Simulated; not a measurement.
# AlBrGeH4O: vertical energies of changing the electron count from a Python script

What does it cost to change the electron count of AlBrGeH4O? Aim: vertical energies of changing the electron count, for AlBrGeH4O, run from a script. SMILES: [OH][GeH]([AlH2])[Br].

All numbers are computed with an electronic-structure code through its Python package. Level of theory: r2SCAN0/def2-TZVP.

### Step 1. The structure

Bond lengths: O1–Ge2 1.775 Å, Ge2–Al3 2.415 Å, Ge2–Br4 2.255 Å, O1–H5 1.053 Å, Ge2–H6 1.560 Å, Al3–H7 1.658 Å, Al3–H8 1.563 Å. Angles: O1–Ge2–Al3 107.4°, O1–Ge2–Br4 110.4°, O1–Ge2–H6 109.8°, Al3–Ge2–Br4 108.4°, Al3–Ge2–H6 110.1°, Br4–Ge2–H6 110.6°, Ge2–O1–H5 103.1°, Ge2–Al3–H7 120.0°, Ge2–Al3–H8 122.7°, H7–Al3–H8 117.3°.

albrgeh4o.xyz, read by the script:

```xyz
8

O     0.12870    1.43430   -1.28840
Ge   -0.53200    0.47020    0.04690
Al    1.04220   -1.30290    0.50660
Br   -2.49830   -0.45830   -0.54970
H    -0.59980    2.18170   -1.42540
H    -0.71090    1.36980    1.30880
H     2.59470   -0.93630    0.95740
H     0.66770   -2.81570    0.38800
```

### Step 2. The script

File ip.py:

```python
# -*- coding: utf-8 -*-
'''Vertical ionisation energy of AlBrGeH4O.'''

import logging
import sys

import dft as az

logging.basicConfig(stream=sys.stdout, format='[%(levelname)s] %(message)s')
log = logging.getLogger('dft_job')
log.setLevel(logging.INFO)

BASIS = 'def2-TZVP'
FUNCTIONAL = 'r2scan0'


def total_energy(molecule, charge=0, unpaired=0):
    calc = (
        molecule.calculation()
        .basis(gaussian=BASIS)
        .functional(FUNCTIONAL)
    )
    if charge:
        calc = calc.charge(charge)
    if unpaired:
        calc = calc.spin('collinear', total=unpaired)
    report = calc.run(threads=1).report
    if report['published_state_doubts']:
        print('  doubts:', report['published_state_doubts'])
    return report['free_energy_ev']


def main():
    system = az.Crystal.molecule_from_extxyz('albrgeh4o.xyz')

    # total-energy differences at one geometry
    parent = total_energy(system, 0, 0)
    cation = total_energy(system, 1, 1)
    log.info(f'E(N)   = {parent:.5f} eV')
    log.info(f'E(N-1) = {cation:.5f} eV  (1 unpaired)')
    log.info(f'vertical ionisation energy {cation - parent:.3f} eV')


if __name__ == '__main__':
    main()
```

### Step 3. What the engine is handed

The engine receives this input (first run):

```yaml
crystal:
  periodic: [false, false, false]
  atoms:
    - { symbol: O, position_ang: [0.1287, 1.4343, -1.2884] }
    - { symbol: Ge, position_ang: [-0.532, 0.4702, 0.0469] }
    - { symbol: Al, position_ang: [1.0422, -1.3029, 0.5066] }
    - { symbol: Br, position_ang: [-2.4983, -0.4583, -0.5497] }
    - { symbol: H, position_ang: [-0.5998, 2.1817, -1.4254] }
    - { symbol: H, position_ang: [-0.7109, 1.3698, 1.3088] }
    - { symbol: H, position_ang: [2.5947, -0.9363, 0.9574] }
    - { symbol: H, position_ang: [0.6677, -2.8157, 0.388] }
basis:
  gaussian:
    orbitals: def2-TZVP
hamiltonian:
  xc: r2scan0
```

### Step 4. Launch

Launch:

```console
> python ip.py
```

What it wrote:

```text
[INFO] E(N)   = -135272.55944 eV
[INFO] E(N-1) = -135263.06925 eV  (1 unpaired)
[INFO] vertical ionisation energy 9.490 eV
```

Wall time 89 s (1 thread of Arm Neoverse V2, shared host); peak memory 0.86 GiB.

### Step 5. Inputs of later runs

The engine's inputs for the other runs:

Run 2, against run 1:

```diff
@@ -16,0 +17,4 @@
+magnetization:
+  spin_polarized: true
+  initial_magnetization: 1.0
+total_charge: 1.0
```

### Step 6. The runs side by side

The 2 runs, in the order started:

```tsv
run	system	unpaired or total moment	energy (eV)	<S²>	SCF cycles	CPU time (s)
1	AlBrGeH4O	not set	-135272.5594	0.00	17	17
2	AlBrGeH4O, charge +1	1	-135263.0692	0.76	41	71
```

Totals carry meaning only in balanced differences at one level of theory.

### Step 7. What came out

| quantity | value |
| --- | --- |
| vertical ionisation energy | 9.490 eV |
| runs compared | 2 |

The ionisation energy is a difference of two total energies at the neutral geometry. At this unrelaxed geometry removing an electron costs 9.49 eV. The geometry is a force-field or estimated start, not a minimum of this method, and the basis set is short of its limit. All parts are taken at fixed geometry, without zero-point energy. At an unrelaxed start these energies can be a whole eV from those at the minimum, and a small affinity can change sign.
